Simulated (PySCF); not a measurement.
# ethyldichloroborane (C2H5BCl2): core binding energies at several levels of theory

How much do the core binding energies of ethyldichloroborane (C2H5BCl2) (`CCB(Cl)Cl`) depend on the level of theory, and what does each level cost?

The runs use PySCF 2.14.0, with density-fitted response routines of our own; the level of theory stands in each step. All values are computed, except where a source is named. Atoms are numbered from 0 throughout.

**1. The molecule as given**

10 atoms, charge 0, multiplicity 1; geometry from: GFN2-xTB. The atoms were then displaced at random by about 0.01 Å, so the start is not that level's minimum.

Bonds of the start (Å): C0–C1 1.50, C1–B2 1.58, B2–Cl3 1.72, B2–Cl4 1.74, C0–H5 1.12, C0–H6 1.09, C0–H7 1.08, C1–H8 1.12, C1–H9 1.09.

**2. Geometry optimisation at PBE0-D3(BJ)/def2-SVP**

Job settings and geometry (Å):

```
{"job": {"xc": "PBE0", "basis": "def2-SVP", "d3": "d3bj", "grid": 1, "shake": 0.01, "kind": "geom"}, "charge": 0, "multiplicity": 1}
C     -1.181240     0.186730    -0.282910
C     -0.005590    -0.477350     0.366940
B      1.399240     0.147650     0.013600
Cl     1.620400     1.504730    -1.020690
Cl     2.844910    -0.545530     0.686880
H     -1.258970     1.261700     0.005820
H     -1.110430     0.169900    -1.369730
H     -2.110470    -0.273160     0.001870
H     -0.141170    -0.461270     1.473880
H     -0.006270    -1.534340     0.103290
```

On the command line:

```console
$ OMP_NUM_THREADS=1 python probes_run.py task.json out
```

The driver reads the jobs from task.json and runs them one after another.

What it wrote:

```text
step   0  E = -1023.77709181  max force = 0.025557
step   1  E = -1023.77937156  max force = 0.009647
step   2  E = -1023.77978546  max force = 0.003569
step   3  E = -1023.77991044  max force = 0.001499
step   4  E = -1023.77998399  max force = 0.001429
step   5  E = -1023.78003707  max force = 0.002102
step   6  E = -1023.78010564  max force = 0.001841
step   7  E = -1023.78012085  max force = 0.001091
step   8  E = -1023.78012332  max force = 0.000277
optimisation converged
```

Run time: 31 s. Hardware: 1 thread of Arm Neoverse V1, shared host; peak memory 0.41 GiB.

The steps of the relaxation:

| step | energy from step 0 (eV) | largest force component (eV/Å) |
| --- | --- | --- |
| 0 | 0.0000 | 1.3142 |
| 1 | -0.0620 | 0.4961 |
| 2 | -0.0733 | 0.1835 |
| 3 | -0.0767 | 0.0771 |
| 4 | -0.0787 | 0.0735 |
| 5 | -0.0801 | 0.1081 |
| 6 | -0.0820 | 0.0947 |
| 7 | -0.0824 | 0.0561 |
| 8 | -0.0825 | 0.0142 |

Distances of close pairs at the start and the end, largest changes first:

| bond | before (Å) | after (Å) | change (Å) |
| --- | --- | --- | --- |
| B2–Cl3 | 1.721 | 1.754 | +0.033 |
| C0–H7 | 1.075 | 1.100 | +0.025 |
| C0–C1 | 1.498 | 1.522 | +0.023 |
| C1–H9 | 1.089 | 1.108 | +0.018 |
| B2–Cl4 | 1.739 | 1.757 | +0.018 |
| C1–B2 | 1.578 | 1.561 | -0.016 |
| C0–H5 | 1.116 | 1.101 | -0.015 |
| C0–H6 | 1.089 | 1.100 | +0.011 |

The end geometry stands in the next job.

| at the end point | value |
| --- | --- |
| point group (found at 0.08 Å tolerance) | C1 |
| rotational constants (GHz, main isotopes) | 3.676, 2.200, 1.400 |
| dipole moment (D) | 1.39 |

**3. Core-electron binding energies: SCAN, X2C**

Job settings and geometry (Å):

```
{"job": {"kind": "xps"}, "charge": 0, "multiplicity": 1}
C     -1.161159     0.214240    -0.350263
C     -0.007786    -0.521528     0.316129
B      1.406762     0.135682     0.246994
Cl     1.705324     1.622253    -0.634286
Cl     2.771429    -0.620173     1.054420
H     -1.326086     1.200550     0.109370
H     -0.963219     0.387496    -1.418670
H     -2.100781    -0.352385    -0.270471
H     -0.217682    -0.716610     1.384377
H      0.115409    -1.536642    -0.109488
```

Level: delta-SCF UKS SCAN, pcX-2 on the ionised atom, pcseg-1 elsewhere, spin-free X2C.

What it wrote:

```text
ground state, core basis on atom 0 (C), 134 functions
  cycle   1  E = -1027.05920233  |g| = 4.62e-01
  cycle   2  E = -1027.02203292  |g| = 5.91e-01
  cycle   3  E = -1027.11595587  |g| = 5.63e-02
  cycle   4  E = -1027.11673495  |g| = 1.85e-02
  cycle   5  E = -1027.11680994  |g| = 9.38e-03
  cycle   6  E = -1027.11683463  |g| = 2.05e-03
  cycle   7  E = -1027.11683524  |g| = 5.82e-04
  cycle   8  E = -1027.11683439  |g| = 2.03e-04
  E(ground) = -1027.13039504 Eh
hole in C 1s of atom 0
  cycle   1  E = -1015.86985760  |g| = 1.50e+00
  cycle   2  E = -1015.30811999  |g| = 1.74e+00
  cycle   3  E = -1016.38832618  |g| = 3.05e-01
  cycle   4  E = -1016.42169959  |g| = 9.19e-02
  cycle   5  E = -1016.42485578  |g| = 5.33e-02
  cycle   6  E = -1016.42647937  |g| = 1.00e-02
  cycle   7  E = -1016.42652345  |g| = 5.62e-03
  cycle   8  E = -1016.42654559  |g| = 2.03e-03
  cycle   9  E = -1016.42654902  |g| = 8.60e-04
  cycle  10  E = -1016.42654973  |g| = 2.71e-04
  E(ion) = -1016.43905227 Eh   <S^2> = 0.7683   hole on atom = 1.000   binding energy = 290.926 eV
ground state, core basis on atom 1 (C), 134 functions
  cycle   1  E = -1027.11688434  |g| = 5.89e-02
  cycle   2  E = -1027.11682661  |g| = 2.50e-02
  cycle   3  E = -1027.11688279  |g| = 2.01e-02
  cycle   4  E = -1027.11698061  |g| = 6.94e-04
  cycle   5  E = -1027.11698057  |g| = 2.20e-04
  E(ground) = -1027.13067488 Eh
hole in C 1s of atom 1
  cycle   1  E = -1015.86592749  |g| = 1.51e+00
  cycle   2  E = -1015.13316300  |g| = 1.85e+00
  cycle   3  E = -1016.35905404  |g| = 3.83e-01
  cycle   4  E = -1016.39488728  |g| = 2.53e-01
  cycle   5  E = -1016.43107749  |g| = 4.88e-02
  cycle   6  E = -1016.43213455  |g| = 8.30e-03
  cycle   7  E = -1016.43217039  |g| = 4.31e-03
  cycle   8  E = -1016.43217967  |g| = 1.59e-03
  cycle   9  E = -1016.43218383  |g| = 8.72e-04
  cycle  10  E = -1016.43218513  |g| = 3.64e-04
  E(ion) = -1016.44369355 Eh   <S^2> = 0.7676   hole on atom = 1.000   binding energy = 290.808 eV
ground state, core basis on atom 2 (B), 134 functions
  cycle   1  E = -1027.11261995  |g| = 6.16e-02
  cycle   2  E = -1027.11153786  |g| = 7.57e-02
  cycle   3  E = -1027.11313448  |g| = 1.55e-02
  cycle   4  E = -1027.11320531  |g| = 2.62e-03
  cycle   5  E = -1027.11320379  |g| = 4.29e-04
  E(ground) = -1027.12909786 Eh
hole in B 1s of atom 2
  cycle   1  E = -1019.40929745  |g| = 1.18e+00
  cycle   2  E = -1017.12010926  |g| = 2.31e+00
  cycle   3  E = -1019.73989499  |g| = 3.93e-01
  cycle   4  E = -1019.80446278  |g| = 2.13e-01
  cycle   5  E = -1019.82495453  |g| = 9.39e-02
  cycle   6  E = -1019.82948326  |g| = 5.86e-02
  cycle   7  E = -1019.83112353  |g| = 1.48e-02
  cycle   8  E = -1019.83107839  |g| = 2.17e-02
  cycle   9  E = -1019.83110526  |g| = 1.27e-02
  cycle  10  E = -1019.83117046  |g| = 5.36e-03
  cycle  11  E = -1019.83110081  |g| = 2.17e-02
  cycle  12  E = -1019.83112106  |g| = 1.94e-02
  cycle  13  E = -1019.83108191  |g| = 4.31e-02
  cycle  14  E = -1019.83087366  |g| = 7.65e-02
  cycle  15  E = -1019.83118655  |g| = 1.77e-02
  cycle  16  E = -1019.83091776  |g| = 7.36e-02
  cycle  17  E = -1019.77277235  |g| = 5.13e-01
  cycle  18  E = -1019.83121056  |g| = 9.56e-03
  cycle  19  E = -1019.83121605  |g| = 5.85e-03
  cycle  20  E = -1019.83122093  |g| = 5.63e-03
  cycle  21  E = -1019.83123890  |g| = 3.87e-03
  cycle  22  E = -1019.83124024  |g| = 3.98e-03
  cycle  23  E = -1019.83124001  |g| = 4.27e-03
  cycle  24  E = -1019.83123873  |g| = 4.20e-03
  cycle  25  E = -1019.83123690  |g| = 3.97e-03
  cycle  26  E = -1019.83124051  |g| = 4.14e-03
  cycle  27  E = -1019.83123992  |g| = 4.35e-03
  cycle  28  E = -1019.83124155  |g| = 4.09e-03
  cycle  29  E = -1019.83124267  |g| = 4.02e-03
  cycle  30  E = -1019.83124521  |g| = 1.16e-03
  cycle  31  E = -1019.83124683  |g| = 5.21e-04
  cycle  32  E = -1019.83124796  |g| = 8.18e-05
  E(ion) = -1019.84264875 Eh   <S^2> = 0.8058   hole on atom = 1.000   binding energy = 198.274 eV
ground state, core basis on atom 3 (Cl), 145 functions
  cycle   1  E = -1027.30324081  |g| = 4.86e-01
  cycle   2  E = -1027.30336030  |g| = 5.32e-02
  cycle   3  E = -1027.30313863  |g| = 5.11e-02
  cycle   4  E = -1027.30357458  |g| = 1.48e-02
  cycle   5  E = -1027.30362915  |g| = 2.08e-03
  cycle   6  E = -1027.30362894  |g| = 3.39e-04
  E(ground) = -1027.30068166 Eh
hole in Cl 1s of atom 3
  cycle   1  E = -922.08913938  |g| = 5.47e+00
  cycle   2  E = -922.42523179  |g| = 2.21e+00
  cycle   3  E = -922.93974381  |g| = 8.46e-01
  cycle   4  E = -923.26135502  |g| = 3.26e-01
  cycle   5  E = -923.31402186  |g| = 1.54e-01
  cycle   6  E = -923.32711513  |g| = 4.34e-02
  cycle   7  E = -923.32795985  |g| = 1.58e-02
  cycle   8  E = -923.32807884  |g| = 3.08e-03
  cycle   9  E = -923.32808191  |g| = 1.47e-03
  cycle  10  E = -923.32808391  |g| = 2.24e-04
  E(ion) = -923.33379957 Eh   <S^2> = 0.7520   hole on atom = 1.000   binding energy = 2829.083 eV
hole in Cl 2p of atom 3
  cycle   1  E = -1019.22564584  |g| = 1.70e+00
  cycle   2  E = -1019.11695739  |g| = 1.33e+00
  cycle   3  E = -1019.59458788  |g| = 3.67e-01
  cycle   4  E = -1019.66446269  |g| = 1.85e-01
  cycle   5  E = -1019.68314572  |g| = 6.28e-02
  cycle   6  E = -1019.68507411  |g| = 1.71e-02
  cycle   7  E = -1019.68521350  |g| = 4.60e-03
  cycle   8  E = -1019.68522217  |g| = 1.66e-03
  cycle   9  E = -1019.68522319  |g| = 3.38e-04
  E(ion) = -1019.69090598 Eh   <S^2> = 0.7516   hole on atom = 1.001   binding energy = 207.073 eV
  2p3/2 = 206.489 eV   2p1/2 = 208.143 eV
```

It took 25 s on 1 thread of Arm Neoverse V1, shared host; peak memory 0.44 GiB.

Binding energies by hole, beside the orbital energy of the ground state; the difference holds orbital relaxation and, for a density functional, its self-interaction error:

| hole | stands for | environment | ΔSCF (eV; 2p as the shell's mean) | −ε (eV) | ⟨S²⟩ |
| --- | --- | --- | --- | --- | --- |
| C1s on C0 | C0 | methyl carbon | 290.93 | 273.7 | 0.768 |
| C1s on C1 | C1 | sp3 CH2 bonded to B | 290.81 | 273.8 | 0.768 |
| B1s on B2 | B2 | boron bonded to C, 2 Cl | 198.27 | 182.7 | 0.806 |
| Cl1s on Cl3 | Cl3, Cl4 | chlorine bonded to B | 2829.08 | 2764.0 | 0.752 |
| Cl2p on Cl3 | Cl3, Cl4 | chlorine bonded to B | 207.04 | 193.8 | 0.752 |

Each hole run stands for the others of its class of like atoms.

With the spin-orbit splitting: Cl3 2p3/2 206.49, 2p1/2 208.14 eV. The table gives each 2p level as the mean over the whole 2p shell (two parts 2p3/2, one part 2p1/2), which differs a little from the single hole in the log.

**4. X-ray photoelectron lines: B3LYP, X2C**

Settings changed since step 3:

```diff
@@ -1,2 +1,2 @@
-{"job": {"kind": "xps"}, "charge": 0, "multiplicity": 1}
+{"job": {"kind": "xps", "xc": "B3LYP"}, "charge": 0, "multiplicity": 1}
 C     -1.161159     0.214240    -0.350263
```

Level: delta-SCF UKS B3LYP, pcX-2 on the ionised atom, pcseg-1 elsewhere, spin-free X2C.

What it wrote:

```text
ground state, core basis on atom 0 (C), 134 functions
  cycle   1  E = -1027.07415894  |g| = 4.07e-01
  cycle   2  E = -1027.05571924  |g| = 4.92e-01
  cycle   3  E = -1027.11982103  |g| = 3.99e-02
  cycle   4  E = -1027.12019514  |g| = 1.69e-02
  cycle   5  E = -1027.12026808  |g| = 5.85e-03
  cycle   6  E = -1027.12027698  |g| = 9.31e-04
  cycle   7  E = -1027.12027855  |g| = 1.28e-04
  E(ground) = -1027.12032254 Eh
hole in C 1s of atom 0
  cycle   1  E = -1015.87685942  |g| = 1.51e+00
  cycle   2  E = -1015.45039484  |g| = 1.67e+00
  cycle   3  E = -1016.40060378  |g| = 2.48e-01
  cycle   4  E = -1016.42463337  |g| = 4.40e-02
  cycle   5  E = -1016.42542293  |g| = 2.18e-02
  cycle   6  E = -1016.42570341  |g| = 4.49e-03
  cycle   7  E = -1016.42571706  |g| = 1.84e-03
  cycle   8  E = -1016.42571974  |g| = 8.88e-04
  cycle   9  E = -1016.42571981  |g| = 3.09e-04
  E(ion) = -1016.42573775 Eh   <S^2> = 0.7598   hole on atom = 1.000   binding energy = 291.014 eV
ground state, core basis on atom 1 (C), 134 functions
  cycle   1  E = -1027.12011608  |g| = 4.16e-02
  cycle   2  E = -1027.12010202  |g| = 1.31e-02
  cycle   3  E = -1027.12010034  |g| = 1.32e-02
  cycle   4  E = -1027.12014443  |g| = 1.03e-03
  cycle   5  E = -1027.12014293  |g| = 1.77e-04
  E(ground) = -1027.12014718 Eh
hole in C 1s of atom 1
  cycle   1  E = -1015.87379842  |g| = 1.52e+00
  cycle   2  E = -1015.31399958  |g| = 1.76e+00
  cycle   3  E = -1016.38900439  |g| = 3.01e-01
  cycle   4  E = -1016.41727674  |g| = 1.60e-01
  cycle   5  E = -1016.43160870  |g| = 2.85e-02
  cycle   6  E = -1016.43201932  |g| = 4.65e-03
  cycle   7  E = -1016.43203198  |g| = 1.66e-03
  cycle   8  E = -1016.43203362  |g| = 7.60e-04
  cycle   9  E = -1016.43203426  |g| = 2.89e-04
  E(ion) = -1016.43206961 Eh   <S^2> = 0.7594   hole on atom = 1.000   binding energy = 290.837 eV
ground state, core basis on atom 2 (B), 134 functions
  cycle   1  E = -1027.11753524  |g| = 3.95e-02
  cycle   2  E = -1027.11737454  |g| = 3.50e-02
  cycle   3  E = -1027.11768446  |g| = 1.13e-02
  cycle   4  E = -1027.11771949  |g| = 2.36e-03
  cycle   5  E = -1027.11772107  |g| = 2.27e-04
  E(ground) = -1027.11770314 Eh
hole in B 1s of atom 2
  cycle   1  E = -1019.39773031  |g| = 1.18e+00
  cycle   2  E = -1017.79623435  |g| = 2.10e+00
  cycle   3  E = -1019.75520335  |g| = 3.51e-01
  cycle   4  E = -1019.81160281  |g| = 1.50e-01
  cycle   5  E = -1019.82250509  |g| = 4.64e-02
  cycle   6  E = -1019.82542458  |g| = 4.07e-02
  cycle   7  E = -1019.80791217  |g| = 3.26e-01
  cycle   8  E = -1019.82532219  |g| = 1.46e-01
  cycle   9  E = -1019.82343820  |g| = 1.84e-01
  cycle  10  E = -1019.82679422  |g| = 9.75e-02
[... 30 cycles left out ...]
  cycle  41  E = -1019.77708258  |g| = 4.79e-01
  cycle  42  E = -1019.77187716  |g| = 5.00e-01
  cycle  43  E = -1019.64834075  |g| = 8.64e-01
  cycle  44  E = -1019.71236756  |g| = 7.15e-01
  cycle  45  E = -1019.82269529  |g| = 1.95e-01
  cycle  46  E = -1019.82512744  |g| = 1.67e-01
  cycle  47  E = -1019.82639129  |g| = 9.27e-02
  cycle  48  E = -1019.82575973  |g| = 5.00e-02
  cycle  49  E = -1019.82386507  |g| = 1.63e-02
  cycle  50  E = -1019.82382292  |g| = 1.39e-02
hole again with damping 0.5
  cycle   1  E = -1019.39773031  |g| = 1.18e+00
  cycle   2  E = -1017.79623435  |g| = 2.10e+00
  cycle   3  E = -1019.14725525  |g| = 1.04e+00
  cycle   4  E = -1019.65329330  |g| = 5.82e-01
  cycle   5  E = -1019.75185741  |g| = 3.59e-01
  cycle   6  E = -1019.51094278  |g| = 7.96e-01
  cycle   7  E = -1019.82445431  |g| = 8.50e-02
  cycle   8  E = -1019.82546207  |g| = 1.67e-01
  cycle   9  E = -1019.82092062  |g| = 2.15e-01
  cycle  10  E = -1019.82684500  |g| = 3.33e-02
[... 60 cycles left out ...]
  cycle  71  E = -1019.82467671  |g| = 1.67e-02
  cycle  72  E = -1019.82530009  |g| = 3.52e-02
  cycle  73  E = -1019.82543079  |g| = 3.82e-02
  cycle  74  E = -1019.82564535  |g| = 5.19e-02
  cycle  75  E = -1019.82411838  |g| = 6.29e-03
  cycle  76  E = -1019.82452343  |g| = 1.36e-02
  cycle  77  E = -1019.82453233  |g| = 1.38e-02
  cycle  78  E = -1019.82581931  |g| = 5.90e-02
  cycle  79  E = -1019.82599107  |g| = 7.59e-02
  cycle  80  E = -1019.82557432  |g| = 4.90e-02
hole again, all orbitals by overlap
  cycle   1  E = -1019.39773031  |g| = 1.18e+00
  cycle   2  E = -1018.44856417  |g| = 1.69e+00
  cycle   3  E = -1019.53614532  |g| = 6.91e-01
  cycle   4  E = -1019.72982538  |g| = 4.30e-01
  cycle   5  E = -1019.78363547  |g| = 2.66e-01
  cycle   6  E = -1019.68124991  |g| = 5.32e-01
  cycle   7  E = -1019.82369597  |g| = 2.98e-02
  cycle   8  E = -1019.82606365  |g| = 1.04e-01
  cycle   9  E = -1019.82628632  |g| = 7.21e-02
  cycle  10  E = -1019.82370118  |g| = 1.63e-02
[... 60 cycles left out ...]
  cycle  71  E = -1019.82548813  |g| = 3.89e-02
  cycle  72  E = -1019.82600001  |g| = 5.53e-02
  cycle  73  E = -1019.82621377  |g| = 6.72e-02
  cycle  74  E = -1019.82613171  |g| = 6.55e-02
  cycle  75  E = -1019.82530014  |g| = 3.28e-02
  cycle  76  E = -1019.82525714  |g| = 3.31e-02
  cycle  77  E = -1019.82498410  |g| = 2.51e-02
  cycle  78  E = -1019.82455901  |g| = 1.52e-02
  cycle  79  E = -1019.82444877  |g| = 1.25e-02
  cycle  80  E = -1019.82414677  |g| = 5.32e-03
  E(ion) = -1019.82410965 Eh   <S^2> = 0.7683   hole on atom = 0.708   binding energy = 198.469 eV
ground state, core basis on atom 3 (Cl), 145 functions
  cycle   1  E = -1027.30533281  |g| = 2.63e-01
  cycle   2  E = -1027.30549296  |g| = 3.94e-02
  cycle   3  E = -1027.30551969  |g| = 2.18e-02
  cycle   4  E = -1027.30558691  |g| = 5.38e-03
  cycle   5  E = -1027.30559506  |g| = 7.96e-04
  cycle   6  E = -1027.30559636  |g| = 1.71e-04
  E(ground) = -1027.30571410 Eh
hole in Cl 1s of atom 3
  cycle   1  E = -922.18419781  |g| = 5.52e+00
  cycle   2  E = -922.72816075  |g| = 2.12e+00
  cycle   3  E = -923.23658301  |g| = 6.57e-01
  cycle   4  E = -923.39269960  |g| = 2.42e-01
  cycle   5  E = -923.42324590  |g| = 9.43e-02
  cycle   6  E = -923.42796895  |g| = 1.67e-02
  cycle   7  E = -923.42810075  |g| = 5.64e-03
  cycle   8  E = -923.42811457  |g| = 1.08e-03
  cycle   9  E = -923.42811598  |g| = 1.75e-04
  E(ion) = -923.42829858 Eh   <S^2> = 0.7512   hole on atom = 1.000   binding energy = 2826.648 eV
hole in Cl 2p of atom 3
  cycle   1  E = -1019.25036463  |g| = 1.66e+00
  cycle   2  E = -1019.31564844  |g| = 1.20e+00
  cycle   3  E = -1019.67518704  |g| = 2.29e-01
  cycle   4  E = -1019.69884679  |g| = 1.26e-01
  cycle   5  E = -1019.70791051  |g| = 3.23e-02
  cycle   6  E = -1019.70840725  |g| = 6.80e-03
  cycle   7  E = -1019.70842833  |g| = 1.27e-03
  cycle   8  E = -1019.70842959  |g| = 5.61e-04
  cycle   9  E = -1019.70842974  |g| = 9.73e-05
  E(ion) = -1019.70853492 Eh   <S^2> = 0.7519   hole on atom = 1.001   binding energy = 206.730 eV
  2p3/2 = 206.094 eV   2p1/2 = 207.744 eV
```

Run time: 80 s. Hardware: 1 thread of Arm Neoverse V1, shared host; peak memory 0.5 GiB.

**What went wrong.** The run did not converge. Numbers from the part that failed are no properties of the molecule.

**5. Core-electron binding energies: PBE0, X2C**

Settings changed since step 4:

```diff
@@ -1,2 +1,2 @@
-{"job": {"kind": "xps", "xc": "B3LYP"}, "charge": 0, "multiplicity": 1}
+{"job": {"kind": "xps", "xc": "PBE0"}, "charge": 0, "multiplicity": 1}
 C     -1.161159     0.214240    -0.350263
```

With the program's defaults for keys left out, this is: delta-SCF UKS PBE0, pcX-2 on the ionised atom, pcseg-1 elsewhere, spin-free X2C.

What it wrote:

```text
ground state, core basis on atom 0 (C), 134 functions
  cycle   1  E = -1026.60437716  |g| = 3.64e-01
  cycle   2  E = -1026.59676977  |g| = 4.12e-01
  cycle   3  E = -1026.64164709  |g| = 3.66e-02
  cycle   4  E = -1026.64196388  |g| = 1.60e-02
  cycle   5  E = -1026.64202972  |g| = 4.77e-03
  cycle   6  E = -1026.64203459  |g| = 6.81e-04
  cycle   7  E = -1026.64203569  |g| = 1.04e-04
  E(ground) = -1026.64250042 Eh
hole in C 1s of atom 0
  cycle   1  E = -1015.41972829  |g| = 1.51e+00
  cycle   2  E = -1015.12412511  |g| = 1.54e+00
  cycle   3  E = -1015.94491082  |g| = 2.35e-01
  cycle   4  E = -1015.96696374  |g| = 3.54e-02
  cycle   5  E = -1015.96750512  |g| = 1.57e-02
  cycle   6  E = -1015.96765303  |g| = 4.07e-03
  cycle   7  E = -1015.96766541  |g| = 1.82e-03
  cycle   8  E = -1015.96766847  |g| = 8.94e-04
  cycle   9  E = -1015.96766892  |g| = 2.72e-04
  E(ion) = -1015.96810755 Eh   <S^2> = 0.7628   hole on atom = 1.000   binding energy = 290.465 eV
ground state, core basis on atom 1 (C), 134 functions
  cycle   1  E = -1026.64232232  |g| = 5.78e-02
  cycle   2  E = -1026.64231726  |g| = 1.15e-02
  cycle   3  E = -1026.64231111  |g| = 1.25e-02
  cycle   4  E = -1026.64234966  |g| = 9.25e-04
  cycle   5  E = -1026.64234949  |g| = 9.17e-05
  E(ground) = -1026.64276524 Eh
hole in C 1s of atom 1
  cycle   1  E = -1015.41501250  |g| = 1.52e+00
  cycle   2  E = -1014.99831561  |g| = 1.64e+00
  cycle   3  E = -1015.93393477  |g| = 2.85e-01
  cycle   4  E = -1015.96193088  |g| = 1.34e-01
  cycle   5  E = -1015.97198761  |g| = 2.49e-02
  cycle   6  E = -1015.97230751  |g| = 3.97e-03
  cycle   7  E = -1015.97231992  |g| = 1.64e-03
  cycle   8  E = -1015.97232279  |g| = 7.56e-04
  cycle   9  E = -1015.97232276  |g| = 2.73e-04
  E(ion) = -1015.97276309 Eh   <S^2> = 0.7624   hole on atom = 1.000   binding energy = 290.346 eV
ground state, core basis on atom 2 (B), 134 functions
  cycle   1  E = -1026.64066265  |g| = 5.20e-02
  cycle   2  E = -1026.64054001  |g| = 3.51e-02
  cycle   3  E = -1026.64081088  |g| = 1.64e-02
  cycle   4  E = -1026.64088319  |g| = 2.50e-03
  cycle   5  E = -1026.64088531  |g| = 1.78e-04
  E(ground) = -1026.64126082 Eh
hole in B 1s of atom 2
  cycle   1  E = -1018.94476449  |g| = 1.18e+00
  cycle   2  E = -1017.65962625  |g| = 1.93e+00
  cycle   3  E = -1019.29996008  |g| = 3.51e-01
  cycle   4  E = -1019.35995312  |g| = 1.22e-01
  cycle   5  E = -1019.36743521  |g| = 3.46e-02
  cycle   6  E = -1019.36811554  |g| = 1.18e-02
  cycle   7  E = -1019.36822421  |g| = 3.61e-03
  cycle   8  E = -1019.36824404  |g| = 2.02e-03
  cycle   9  E = -1019.36825362  |g| = 9.21e-04
  cycle  10  E = -1019.36825624  |g| = 3.94e-04
  E(ion) = -1019.36860093 Eh   <S^2> = 0.7788   hole on atom = 1.000   binding energy = 197.899 eV
ground state, core basis on atom 3 (Cl), 145 functions
  cycle   1  E = -1026.82852591  |g| = 3.24e-01
  cycle   2  E = -1026.82865915  |g| = 3.05e-02
  cycle   3  E = -1026.82867453  |g| = 1.74e-02
  cycle   4  E = -1026.82871600  |g| = 4.20e-03
  cycle   5  E = -1026.82871931  |g| = 7.19e-04
  cycle   6  E = -1026.82871942  |g| = 1.29e-04
  E(ground) = -1026.82904603 Eh
hole in Cl 1s of atom 3
  cycle   1  E = -921.72891007  |g| = 5.51e+00
  cycle   2  E = -922.38934702  |g| = 1.98e+00
  cycle   3  E = -922.84289084  |g| = 5.49e-01
  cycle   4  E = -922.94982165  |g| = 1.99e-01
  cycle   5  E = -922.97102985  |g| = 7.03e-02
  cycle   6  E = -922.97360977  |g| = 1.23e-02
  cycle   7  E = -922.97368410  |g| = 3.77e-03
  cycle   8  E = -922.97368991  |g| = 8.00e-04
  cycle   9  E = -922.97368924  |g| = 1.35e-04
  E(ion) = -922.97407296 Eh   <S^2> = 0.7512   hole on atom = 1.000   binding energy = 2826.038 eV
hole in Cl 2p of atom 3
  cycle   1  E = -1018.77980346  |g| = 1.66e+00
  cycle   2  E = -1018.91724462  |g| = 1.10e+00
  cycle   3  E = -1019.21536725  |g| = 1.91e-01
  cycle   4  E = -1019.23149141  |g| = 1.05e-01
  cycle   5  E = -1019.23785337  |g| = 2.57e-02
  cycle   6  E = -1019.23817075  |g| = 4.84e-03
  cycle   7  E = -1019.23818149  |g| = 1.01e-03
  cycle   8  E = -1019.23818325  |g| = 4.54e-04
  E(ion) = -1019.23849170 Eh   <S^2> = 0.7522   hole on atom = 1.001   binding energy = 206.550 eV
  2p3/2 = 205.916 eV   2p1/2 = 207.562 eV
```

Wall time 26 s (1 thread of Arm Neoverse V1, shared host); peak memory 0.5 GiB.

The holes in one table. −ε is the ground-state orbital energy:

| hole | stands for | environment | ΔSCF (eV; 2p as the shell's mean) | −ε (eV) | ⟨S²⟩ |
| --- | --- | --- | --- | --- | --- |
| C1s on C0 | C0 | methyl carbon | 290.47 | 278.4 | 0.763 |
| C1s on C1 | C1 | sp3 CH2 bonded to B | 290.35 | 278.5 | 0.762 |
| B1s on B2 | B2 | boron bonded to C, 2 Cl | 197.90 | 187.3 | 0.779 |
| Cl1s on Cl3 | Cl3, Cl4 | chlorine bonded to B | 2826.04 | 2777.4 | 0.751 |
| Cl2p on Cl3 | Cl3, Cl4 | chlorine bonded to B | 206.46 | 197.9 | 0.752 |

Each hole run stands for the others of its class of like atoms.

With the spin-orbit splitting: Cl3 2p3/2 205.92, 2p1/2 207.56 eV. The table gives each 2p level as the mean over the whole 2p shell (two parts 2p3/2, one part 2p1/2), which differs a little from the single hole in the log.

(Continued in part 2 of 3.)
